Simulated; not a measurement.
# Ti2H: a closer look at a trial structure, part 2 of 3

The task, for Ti2H: compute bands, density of states and charges, tighten the relaxation and test it by its phonons.

DFT PBE, scalar-relativistic, plane waves, PAW.

### 4 Tight relaxation for the response runs, on the response runs' mesh and smearing

The input, input.yaml:

```yaml
crystal:
  lattice:
    - [2.7798312309, 0.0, 0.0]
    - [0.0, 2.7798312309, 0.0]
    - [0.0, 0.0, 4.7043008937]
  atoms:
    - { symbol: Ti, position: [0.0, 0.0, 0.3125436699] }
    - { symbol: Ti, position: [0.5, 0.5, 0.8324891054] }
    - { symbol: H, position: [0.5, 0.5, 0.2529961947] }
basis:
  ecutwfc: 420
kpoints:
  mp_grid: { grid: [16, 16, 10] }
hamiltonian:
  xc: pbe
scf:
  occupations: { method: fermi_dirac, width: 0.15 }
output:
  forces: true
  stress: true
  eigenvalues: true
relax:
  adjacent_minimum: "off"
  f_tol: 0.001
  max_steps: 60
  cell: { stress_tol: 0.01 }
```

Command:

```bash
> dft run input.yaml --threads 1 --pin off --max-ram 2560MiB --backend cpu --events-out ev --progress --plain --runs-dir out
```

What it wrote:

```text
Warning: RAYON_NUM_THREADS=1 ignored (pool sized by the plan → 1); use --threads N
Engine: dft, x86_64-unknown-linux-gnu
Pseudopotentials: kind: paw
Pseudopotential: Ti, paw, valence charge 12, recommended cutoff 420 eV (normal), Ti.paw
Pseudopotential: H, paw, valence charge 1, recommended cutoff 420 eV (normal), H.paw
Functional definition: PBE
  parameter kappa = 0.804
  parameter beta = 0.06672455060314922
  exchange = pbe_x(kappa = kappa, mu = beta*pi^2/3)
  correlation = pbe_c(beta = beta)
Crystal: 3 atoms, lattice volume = 36.352 Å³
Basis set: ecut = 420 eV, 715 PW (Γ), exchange–correlation on 40×40×64 points (8 copies of the dense FFT grid, shifted against one another)
Bands: 17, of which v1, the nominal top of the filled ones, is band 13 counted from 1 (12 counted from 0)
Symmetry: 8 space group operations
Space group: P4mm (ITA 99), of the structure as read, at distance tolerance 3.3e-5 Å
k-points: 270 of 2560 (time reversal used)
Non-local potential: Ti, projectors of the file, l = 0: 3, l = 1: 2, l = 2: 3, l = 3: 1
Non-local potential: H, projectors of the file, l = 0: 2, l = 1: 1
PAW form: soft (Blöchl's): semilocal exchange-correlation on the pseudo side does not see the compensation charge
PAW one-centre angular grid: Ti, 590 points (default); XC on 64 Gauss nodes
PAW one-centre angular grid: H, 110 points (default); XC on 64 Gauss nodes
Initial density: superposition of atomic densities (neutral atoms: chi_scale 0, normalization atom), corrected by the library's trained network
Initial wavefunctions: pseudopotential atomic-orbital guess
Functional: x = pbe(κ = 0.804, μ = 0.2195149727645171), c = pbe(β = 0.06672455060314922)
SCF iter   1: F=—  HF=-5015.921091 eV  |F-HF|=—  |Δ(HF+E_count)|=         —  Δρ=2.12e-2  dr2=4.12e-1  ethr=1.77e-3  ⟨swp⟩=4.1  Hψ=18279  notcnv=0
preconditioner: auto → none  [metal: Δε(μ)=0.004 eV  Ē_g=4.008 eV  σ=0.150 eV  W_gap=0.01  n_scr=6 (ndim 8)  ℏωp=18.5 eV  f_vac=0.000  D(μ)=3.43/eV (n_scr^D=38)  sad-step TF]
SCF iter   2: F=—  HF=-5015.916534 eV  |F-HF|=—  |Δ(HF+E_count)|=   4.56e-3  Δρ=1.96e-2  dr2=3.43e-1  ethr=1.65e-3  ⟨swp⟩=1.0  Hψ=6750  notcnv=0
SCF iter   3: F=—  HF=-5015.896912 eV  |F-HF|=—  |Δ(HF+E_count)|=   1.96e-2  Δρ=4.39e-3  dr2=9.98e-3  ethr=1.37e-3  ⟨swp⟩=2.1  Hψ=5763  notcnv=0
SCF iter   4: F=—  HF=-5015.897327 eV  |F-HF|=—  |Δ(HF+E_count)|=   4.16e-4  Δρ=2.27e-3  dr2=4.86e-3  ethr=3.99e-5  ⟨swp⟩=2.1  Hψ=6168  notcnv=0
SCF iter   5: F=—  HF=-5015.896451 eV  |F-HF|=—  |Δ(HF+E_count)|=   8.77e-4  Δρ=9.38e-4  dr2=1.00e-3  ethr=1.94e-5  ⟨swp⟩=2.1  Hψ=6738  notcnv=0
SCF iter   6: F=—  HF=-5015.896224 eV  |F-HF|=—  |Δ(HF+E_count)|=   2.26e-4  Δρ=2.00e-4  dr2=1.92e-5  ethr=4.01e-6  ⟨swp⟩=2.0  Hψ=5842  notcnv=0
SCF iter   7: F=—  HF=-5015.896115 eV  |F-HF|=—  |Δ(HF+E_count)|=   1.09e-4  Δρ=4.94e-5  dr2=8.20e-7  ethr=7.66e-8  ⟨swp⟩=2.0  Hψ=5622  notcnv=0
SCF iter   8: F=-5015.896115 eV  HF=-5015.896115 eV  |F-HF|=1.69e-9  |Δ(HF+E_count)|=   1.48e-7  Δρ=8.81e-6  dr2=1.74e-8  ethr=4.00e-10  ⟨swp⟩=5.2  Hψ=18441  notcnv=0
SCF 1 converged in 8 iterations: F = -5015.896115 eV  dr2 = 1.74e-8
relax step   1: F+E_penalty+E_count = -5015.89611511 eV  Δ(F+E_penalty+E_count) = +0.000e0 eV  max|allowed force component| = 6.430e-2 eV/Å  Δτ_max = 0.0000 Å  P = +0.460 GPa  Ω = 36.352 Å³  (8 SCF iters, dr2 threshold 1.00e-7 eV, accepted)
Crystal: 3 atoms, lattice volume = 36.406 Å³
Initial density: handed on by an earlier stage of this run
Initial wavefunctions: those handed on with the density
iter 1 solved again at ethr=5.56e-5 eV; its pass at ethr=3.10e-3 eV (dr2=1.39e-2 eV) is discarded
SCF iter   1: F=—  HF=-5015.900377 eV  |F-HF|=—  |Δ(HF+E_count)|=         —  Δρ=3.54e-3  dr2=1.38e-2  ethr=5.56e-5  ⟨swp⟩=1.0  Hψ=25673  notcnv=0
preconditioner: auto → none  [metal: Δε(μ)=0.002 eV  Ē_g=3.987 eV  σ=0.150 eV  W_gap=0.00  n_scr=6 (ndim 8)  ℏωp=18.5 eV  f_vac=0.000  D(μ)=3.52/eV (n_scr^D=46)]
SCF iter   2: F=—  HF=-5015.899020 eV  |F-HF|=—  |Δ(HF+E_count)|=   1.36e-3  Δρ=2.22e-3  dr2=7.62e-3  ethr=5.50e-5  ⟨swp⟩=2.1  Hψ=6619  notcnv=0
SCF iter   3: F=—  HF=-5015.897203 eV  |F-HF|=—  |Δ(HF+E_count)|=   1.82e-3  Δρ=7.07e-4  dr2=7.59e-5  ethr=3.05e-5  ⟨swp⟩=2.0  Hψ=5875  notcnv=0
SCF iter   4: F=—  HF=-5015.897094 eV  |F-HF|=—  |Δ(HF+E_count)|=   1.09e-4  Δρ=1.93e-4  dr2=3.74e-6  ethr=3.04e-7  ⟨swp⟩=2.3  Hψ=7500  notcnv=0
iter 5 did not close the SCF: its close was put off for the readings that it lacked (scf_convergence_deferred on its scf_iter line)
SCF iter   5: F=-5015.897097 eV  HF=-5015.897097 eV  |F-HF|=8.65e-8  |Δ(HF+E_count)|=   2.33e-6  Δρ=2.00e-5  dr2=1.27e-7  ethr=1.49e-8  ⟨swp⟩=2.0  Hψ=7551  notcnv=0
SCF iter   6: F=-5015.897097 eV  HF=-5015.897097 eV  |F-HF|=3.44e-9  |Δ(HF+E_count)|=   1.57e-8  Δρ=5.14e-6  dr2=6.32e-9  ethr=5.07e-10  ⟨swp⟩=2.2  Hψ=17523  notcnv=0
SCF 2 converged in 6 iterations: F = -5015.897097 eV  dr2 = 6.32e-9
relax step   2: F+E_penalty+E_count = -5015.89709674 eV  Δ(F+E_penalty+E_count) = -9.816e-4 eV  max|allowed force component| = 1.448e-2 eV/Å  Δτ_max = 0.0158 Å  P = +0.021 GPa  Ω = 36.406 Å³  energy of the carried Pulay correction = -2.449e-5 eV  (6 SCF iters, dr2 threshold 3.00e-7 eV, accepted)
Crystal: 3 atoms, lattice volume = 36.436 Å³
iter 1 solved again at ethr=1.62e-6 eV; its pass at ethr=3.10e-3 eV (dr2=4.04e-4 eV) is discarded
SCF iter   1: F=—  HF=-5015.897329 eV  |F-HF|=—  |Δ(HF+E_count)|=         —  Δρ=6.04e-4  dr2=3.98e-4  ethr=1.62e-6  ⟨swp⟩=1.0  Hψ=25190  notcnv=0
preconditioner: auto → none  [metal: Δε(μ)=0.003 eV  Ē_g=3.987 eV  σ=0.150 eV  W_gap=0.01  n_scr=6 (ndim 8)  ℏωp=18.5 eV  f_vac=0.000  D(μ)=3.53/eV (n_scr^D=46)]
SCF iter   2: F=—  HF=-5015.897290 eV  |F-HF|=—  |Δ(HF+E_count)|=   3.87e-5  Δρ=3.78e-4  dr2=2.15e-4  ethr=1.59e-6  ⟨swp⟩=2.1  Hψ=6607  notcnv=0
SCF iter   3: F=—  HF=-5015.897239 eV  |F-HF|=—  |Δ(HF+E_count)|=   5.13e-5  Δρ=1.24e-4  dr2=2.42e-6  ethr=8.62e-7  ⟨swp⟩=2.0  Hψ=5873  notcnv=0
SCF iter   4: F=—  HF=-5015.897127 eV  |F-HF|=—  |Δ(HF+E_count)|=   1.12e-4  Δρ=3.41e-5  dr2=1.27e-7  ethr=9.70e-9  ⟨swp⟩=2.7  Hψ=7616  notcnv=0
iter 5 did not close the SCF: its close was put off for the readings that it lacked (scf_convergence_deferred on its scf_iter line)
SCF iter   5: F=-5015.897127 eV  HF=-5015.897127 eV  |F-HF|=3.27e-9  |Δ(HF+E_count)|=   7.04e-8  Δρ=3.62e-6  dr2=5.00e-9  ethr=5.09e-10  ⟨swp⟩=2.0  Hψ=7712  notcnv=0
SCF iter   6: F=-5015.897127 eV  HF=-5015.897127 eV  |F-HF|=4.64e-11  |Δ(HF+E_count)|=  4.72e-10  Δρ=9.96e-7  dr2=1.64e-10  ethr=2.00e-11  ⟨swp⟩=2.1  Hψ=14758  notcnv=0
SCF 3 converged in 6 iterations: F = -5015.897127 eV  dr2 = 1.64e-10
relax step   3: F+E_penalty+E_count = -5015.89712682 eV  Δ(F+E_penalty+E_count) = -3.008e-5 eV  max|allowed force component| = 3.581e-3 eV/Å  Δτ_max = 0.0034 Å  P = -0.040 GPa  Ω = 36.436 Å³  energy of the carried Pulay correction = -3.822e-5 eV  (6 SCF iters, dr2 threshold 1.31e-8 eV, accepted)
Crystal: 3 atoms, lattice volume = 36.413 Å³
iter 1 solved again at ethr=1.65e-7 eV; its pass at ethr=3.10e-3 eV (dr2=4.12e-5 eV) is discarded
SCF iter   1: F=—  HF=-5015.897271 eV  |F-HF|=—  |Δ(HF+E_count)|=         —  Δρ=2.43e-4  dr2=4.10e-5  ethr=1.65e-7  ⟨swp⟩=2.1  Hψ=28414  notcnv=0
preconditioner: auto → none  [metal: Δε(μ)=0.002 eV  Ē_g=3.991 eV  σ=0.150 eV  W_gap=0.00  n_scr=6 (ndim 8)  ℏωp=18.5 eV  f_vac=0.000  D(μ)=3.52/eV (n_scr^D=46)]
SCF iter   2: F=—  HF=-5015.897159 eV  |F-HF|=—  |Δ(HF+E_count)|=   1.12e-4  Δρ=1.40e-4  dr2=2.04e-5  ethr=1.64e-7  ⟨swp⟩=2.0  Hψ=6710  notcnv=0
SCF iter   3: F=—  HF=-5015.897155 eV  |F-HF|=—  |Δ(HF+E_count)|=   4.67e-6  Δρ=7.31e-5  dr2=8.24e-7  ethr=8.17e-8  ⟨swp⟩=2.1  Hψ=6066  notcnv=0
SCF iter   4: F=—  HF=-5015.897153 eV  |F-HF|=—  |Δ(HF+E_count)|=   2.17e-6  Δρ=1.68e-5  dr2=3.56e-8  ethr=3.30e-9  ⟨swp⟩=1.8  Hψ=5714  notcnv=0
iter 5 did not close the SCF: its close was put off for the readings that it lacked (scf_convergence_deferred on its scf_iter line)
SCF iter   5: F=-5015.897153 eV  HF=-5015.897153 eV  |F-HF|=6.55e-11  |Δ(HF+E_count)|=   1.28e-8  Δρ=2.04e-6  dr2=7.47e-10  ethr=1.42e-10  ⟨swp⟩=2.7  Hψ=7552  notcnv=0
SCF iter   6: F=-5015.897153 eV  HF=-5015.897153 eV  |F-HF|=5.55e-11  |Δ(HF+E_count)|=  1.44e-10  Δρ=4.84e-7  dr2=9.33e-11  ethr=2.99e-12  ⟨swp⟩=1.9  Hψ=14021  notcnv=0
SCF 4 converged in 6 iterations: F = -5015.897153 eV  dr2 = 9.33e-11
relax step   4: F+E_penalty+E_count = -5015.89715265 eV  Δ(F+E_penalty+E_count) = -2.583e-5 eV  max|allowed force component| = 2.583e-3 eV/Å  Δτ_max = 0.0021 Å  P = +0.039 GPa  Ω = 36.413 Å³  energy of the carried Pulay correction = -2.777e-5 eV  (6 SCF iters, dr2 threshold 1.92e-8 eV, accepted)
Crystal: 3 atoms, lattice volume = 36.416 Å³
iter 1 solved again at ethr=2.22e-8 eV; its pass at ethr=3.10e-3 eV (dr2=5.55e-6 eV) is discarded
SCF iter   1: F=—  HF=-5015.897268 eV  |F-HF|=—  |Δ(HF+E_count)|=         —  Δρ=1.35e-4  dr2=5.68e-6  ethr=2.22e-8  ⟨swp⟩=2.0  Hψ=28977  notcnv=0
preconditioner: auto → none  [metal: Δε(μ)=0.002 eV  Ē_g=3.989 eV  σ=0.150 eV  W_gap=0.00  n_scr=6 (ndim 8)  ℏωp=18.5 eV  f_vac=0.000  D(μ)=3.52/eV (n_scr^D=46)]
SCF iter   2: F=—  HF=-5015.897158 eV  |F-HF|=—  |Δ(HF+E_count)|=   1.10e-4  Δρ=6.45e-5  dr2=2.26e-6  ethr=2.22e-8  ⟨swp⟩=2.2  Hψ=6538  notcnv=0
SCF iter   3: F=—  HF=-5015.897158 eV  |F-HF|=—  |Δ(HF+E_count)|=   3.61e-7  Δρ=3.97e-5  dr2=3.30e-7  ethr=9.03e-9  ⟨swp⟩=2.1  Hψ=6502  notcnv=0
SCF iter   4: F=—  HF=-5015.897158 eV  |F-HF|=—  |Δ(HF+E_count)|=   1.45e-9  Δρ=1.49e-5  dr2=3.20e-8  ethr=1.32e-9  ⟨swp⟩=2.1  Hψ=5646  notcnv=0
iter 5 did not close the SCF: its close was put off for the readings that it lacked (scf_convergence_deferred on its scf_iter line)
SCF iter   5: F=-5015.897158 eV  HF=-5015.897158 eV  |F-HF|=4.65e-10  |Δ(HF+E_count)|=   4.79e-9  Δρ=3.42e-6  dr2=1.35e-9  ethr=1.28e-10  ⟨swp⟩=2.5  Hψ=5695  notcnv=0
SCF iter   6: F=-5015.897158 eV  HF=-5015.897158 eV  |F-HF|=1.46e-11  |Δ(HF+E_count)|=  6.05e-10  Δρ=4.72e-7  dr2=5.37e-11  ethr=5.42e-12  ⟨swp⟩=2.0  Hψ=13927  notcnv=0
SCF 5 converged in 6 iterations: F = -5015.897158 eV  dr2 = 5.37e-11
relax step   5: F+E_penalty+E_count = -5015.89715788 eV  Δ(F+E_penalty+E_count) = -5.227e-6 eV  max|allowed force component| = 3.191e-4 eV/Å  Δτ_max = 0.0014 Å  P = +0.022 GPa  Ω = 36.416 Å³  energy of the carried Pulay correction = -2.887e-5 eV  (6 SCF iters, dr2 threshold 6.83e-9 eV, accepted)
Crystal: 3 atoms, lattice volume = 36.422 Å³
iter 1 solved again at ethr=5.74e-9 eV; its pass at ethr=3.10e-3 eV (dr2=1.43e-6 eV) is discarded
SCF iter   1: F=—  HF=-5015.897266 eV  |F-HF|=—  |Δ(HF+E_count)|=         —  Δρ=7.32e-5  dr2=1.55e-6  ethr=5.74e-9  ⟨swp⟩=2.1  Hψ=28991  notcnv=0
preconditioner: auto → none  [metal: Δε(μ)=0.003 eV  Ē_g=3.988 eV  σ=0.150 eV  W_gap=0.00  n_scr=6 (ndim 8)  ℏωp=18.5 eV  f_vac=0.000  D(μ)=3.53/eV (n_scr^D=46)]
SCF iter   2: F=—  HF=-5015.897156 eV  |F-HF|=—  |Δ(HF+E_count)|=   1.09e-4  Δρ=3.11e-5  dr2=1.35e-7  ethr=5.74e-9  ⟨swp⟩=2.2  Hψ=6097  notcnv=0
SCF iter   3: F=—  HF=-5015.897156 eV  |F-HF|=—  |Δ(HF+E_count)|=   1.89e-8  Δρ=1.15e-5  dr2=4.22e-8  ethr=5.40e-10  ⟨swp⟩=2.1  Hψ=6020  notcnv=0
SCF iter   4: F=—  HF=-5015.897156 eV  |F-HF|=—  |Δ(HF+E_count)|=   2.30e-9  Δρ=3.36e-6  dr2=9.46e-9  ethr=1.69e-10  ⟨swp⟩=2.0  Hψ=6003  notcnv=0
iter 5 did not close the SCF: its close was put off for the readings that it lacked (scf_convergence_deferred on its scf_iter line)
SCF iter   5: F=-5015.897156 eV  HF=-5015.897156 eV  |F-HF|=4.25e-10  |Δ(HF+E_count)|=   1.63e-9  Δρ=1.24e-6  dr2=7.09e-10  ethr=3.78e-11  ⟨swp⟩=2.1  Hψ=6724  notcnv=0
SCF iter   6: F=-5015.897156 eV  HF=-5015.897156 eV  |F-HF|=5.46e-12  |Δ(HF+E_count)|=  9.37e-11  Δρ=3.14e-7  dr2=2.50e-11  ethr=2.84e-12  ⟨swp⟩=2.0  Hψ=13745  notcnv=0
SCF 6 converged in 6 iterations: F = -5015.897156 eV  dr2 = 2.50e-11
relax step   6: F+E_penalty+E_count = -5015.89715650 eV  Δ(F+E_penalty+E_count) = +1.384e-6 eV  max|allowed force component| = 4.646e-4 eV/Å  Δτ_max = 0.0006 Å  P = -0.002 GPa  Ω = 36.422 Å³  energy of the carried Pulay correction = -3.191e-5 eV  (6 SCF iters, dr2 threshold 2.52e-9 eV, accepted)
Initial wavefunctions: pseudopotential atomic-orbital guess (no wavefunctions were taken with the density)
iter 1 solved again at ethr=4.02e-9 eV; its pass at ethr=3.10e-3 eV (dr2=1.00e-6 eV) is discarded
SCF iter   1: F=—  HF=-5015.897287 eV  |F-HF|=—  |Δ(HF+E_count)|=         —  Δρ=8.71e-5  dr2=6.33e-8  ethr=4.02e-9  ⟨swp⟩=2.8  Hψ=30772  notcnv=0
SCF iter   2: F=—  HF=-5015.897183 eV  |F-HF|=—  |Δ(HF+E_count)|=   1.04e-4  Δρ=4.35e-5  dr2=1.60e-8  ethr=2.53e-10  ⟨swp⟩=2.0  Hψ=8265  notcnv=0
SCF iter   3: F=—  HF=-5015.897185 eV  |F-HF|=—  |Δ(HF+E_count)|=   1.71e-6  Δρ=3.70e-6  dr2=5.49e-9  ethr=6.42e-11  ⟨swp⟩=2.0  Hψ=5798  notcnv=0
SCF iter   4: F=—  HF=-5015.897185 eV  |F-HF|=—  |Δ(HF+E_count)|=   7.53e-9  Δρ=1.08e-6  dr2=7.34e-10  ethr=2.20e-11  ⟨swp⟩=2.1  Hψ=6274  notcnv=0
SCF iter   5: F=—  HF=-5015.897185 eV  |F-HF|=—  |Δ(HF+E_count)|=  2.60e-10  Δρ=3.58e-7  dr2=4.49e-11  ethr=2.93e-12  ⟨swp⟩=2.0  Hψ=5911  notcnv=0
SCF iter   6: F=—  HF=-5015.897185 eV  |F-HF|=—  |Δ(HF+E_count)|=  7.28e-12  Δρ=1.26e-7  dr2=5.76e-12  ethr=1.00e-12  ⟨swp⟩=1.0  Hψ=4590  notcnv=0
SCF iter   7: F=-5015.897185 eV  HF=-5015.897185 eV  |F-HF|=0.00e0  |Δ(HF+E_count)|=  1.82e-12  Δρ=1.89e-8  dr2=6.06e-14  ethr=1.00e-12  ⟨swp⟩=4.0  Hψ=15393  notcnv=0
SCF 7 converged in 7 iterations: F = -5015.897185 eV  dr2 = 6.06e-14
relax step   7: F+E_penalty+E_count = -5015.89718482 eV  Δ(F+E_penalty+E_count) = -2.833e-5 eV  max|allowed force component| = 4.554e-4 eV/Å  Δτ_max = 0.0000 Å  P = -0.002 GPa  Ω = 36.422 Å³  stress off target by 4.40e-3 GPa  SCF on the basis re-selected at this cell (its energy is not comparable with the rows above)  (7 SCF iters)
basis re-selected at this cell: Δ(F+E_penalty+E_count) = -2.833e-5 eV, ΔP = -0.000 GPa vs the last step (what re-selecting the basis moved, of the pressure what is left beyond the Pulay correction that the steps carried, after the strain that the cell walked since its last selection, with what the two solves' SCF thresholds leave and, on support functions, any second-order correction that the steps lacked; it is no measure of the basis error at this ecutwfc). This SCF's stress stands 4.40e-3 GPa from its target on what of the cell is left free (relax.cell.stress_tol is 1.00e-2 GPa) and its largest allowed force component is 4.55e-4 eV/Å (relax.f_tol is 1.00e-3 eV/Å): within both
SCF converged after 7 iterations
Free energy (F): -5015.897185 eV
Harris-Foulkes:  -5015.897185 eV  (|F-HF|=0.00e0)
Internal energy: -5015.642225 eV  (E = F + TS)
E sigma→0 (E₀):  -5015.769705 eV
Entropy (-TS):   -0.254960 eV (-84.987 meV/atom)
Fermi energy:    13.052904 eV
--- Per-component energies (eV) ---
  E_band       = -316.451671
  E_kinetic    = 560.538809
  E_local      = -1652.986558  (includes V_loc(G=0)·N_el)
  E_nonlocal   = 18.031871
  E_hartree    = 678.869009
  E_xc         = -204.825896
  E_vxc        = -256.768240  (∫ρ·V_xc dr)
  E_paw        = -2096.118726  (= ΣΔE_a)
  E_vpaw       = -343.004614  (= ΣTr[D̂ρ^β])
  E_aug_tail   = -0.000957  (compensation charges beyond the density's cutoff)
  E_ewald      = -2319.149777
  E_smearing   = -0.254960  (= −TS)
  E_closure    = 0.000000  (closes the sum)
  Σ components = -5015.897185   (vs F -5015.897185, Δ=0.00e0)
--- Forces (eV/Å), atoms counted from 1 ---
  atom   1  Ti    -0.00000000     0.00000000    -0.00009603
  atom   2  Ti     0.00000000     0.00000000    -0.00035874
  atom   3  H     -0.00000000     0.00000000     0.00045571
  max |Σ_I F_I| component: 9.40e-7 eV/Å
--- Stress (GPa, compression-positive) ---
       -0.004398       0.000000       0.000000
        0.000000      -0.004398       0.000000
        0.000000       0.000000       0.001644
  P = ⅓ Tr σ = -0.0024 GPa (-0.024 kbar)
--- Band table (eV; the first three rows and the last of 270) ---
  k-point 0: bands = ["-43.6323", "-43.5360", "-20.0730", "-19.6495", "-19.6495", "-19.5748", "-19.5319", "-19.5319", "4.3563", "9.2937", "11.4948", "13.0083", "13.2790", "14.3668", "14.4231", "14.4231", "16.0455"]
  k-point 1: bands = ["-43.6303", "-43.5380", "-20.0622", "-19.6470", "-19.6470", "-19.5866", "-19.5345", "-19.5345", "4.4057", "9.2759", "11.5242", "12.9669", "13.1546", "14.3001", "14.4634", "14.4634", "16.0552"]
  k-point 2: bands = ["-43.6245", "-43.5439", "-20.0310", "-19.6397", "-19.6397", "-19.6207", "-19.5418", "-19.5418", "4.5420", "9.2103", "11.6101", "12.8502", "12.8953", "14.1030", "14.5824", "14.5824", "16.0828"]
  k-point 269: bands = ["-43.4684", "-43.4319", "-20.0819", "-20.0819", "-20.0135", "-20.0135", "-19.7622", "-19.6499", "6.5738", "11.3251", "12.5206", "12.5206", "12.9790", "12.9790", "14.4497", "15.0402", "17.2306"]
--- Relaxed structure (6 steps of the walk, 6 accepted, 1 SCFs on fresh bases) ---
  F+E_penalty+E_count = -5015.89718482 eV   max|allowed force component| = 4.554e-4 eV/Å   (the final SCF, on the basis selected at the relaxed cell)
  cell:  # Å, volume = 36.4222 Å³
    - [2.7883717810318345, 0.0, -2.666647080476928e-33]
    - [0.0, 2.7883717810318345, 0.0]
    - [-4.512759661243401e-33, 0.0, 4.684521672095234]
  atoms:
    - { symbol: Ti, position: [-2.424879154686284e-34, 0.0, 0.3146146856807507] }
    - { symbol: Ti, position: [0.5, 0.5, 0.8293314650127062] }
    - { symbol: H, position: [0.5, 0.5, 0.25408281930654314] }
```

Wall time 3.7 min (1 thread of AMD EPYC (Zen 3), shared host); peak memory 0.51 GiB.

Relaxation path:

| step | E - E(step 1) (eV/cell) | largest force component (eV/Å) | pressure (GPa) | volume (Å³) |
| --- | --- | --- | --- | --- |
| 1 | 0.0000 | 0.0643 | 0.46 | 36.35 |
| 2 | -0.0010 | 0.0145 | 0.02 | 36.41 |
| 3 | -0.0010 | 0.0036 | -0.04 | 36.44 |
| 4 | -0.0010 | 0.0026 | 0.04 | 36.41 |
| 5 | -0.0010 | 0.0003 | 0.02 | 36.42 |
| 6 | -0.0010 | 0.0005 | 0.00 | 36.42 |
| 7 | -0.0011 | 0.0005 | 0.00 | 36.42 |

Step 1 is the start. Step 7 repeats the geometry before it on a plane-wave basis chosen anew for that cell, so its energy need not be comparable with the rows above.

|  | before | after | change |
| --- | --- | --- | --- |
| a (Å) | 2.780 | 2.788 | +0.3 % |
| b (Å) | 2.780 | 2.788 | +0.3 % |
| c (Å) | 4.704 | 4.685 | -0.4 % |
| volume (Å³/atom) | 12.12 | 12.14 | +0.2 % |
| shortest distance (Å) | 1.978 | 1.990 | +0.6 % |
| space group (0.01 Å) | P4mm | P4mm | same |

Forces and stress were held to the start's 8 operations: a distortion of lower symmetry was not tested.

(Part 2 of 3 ends here.)
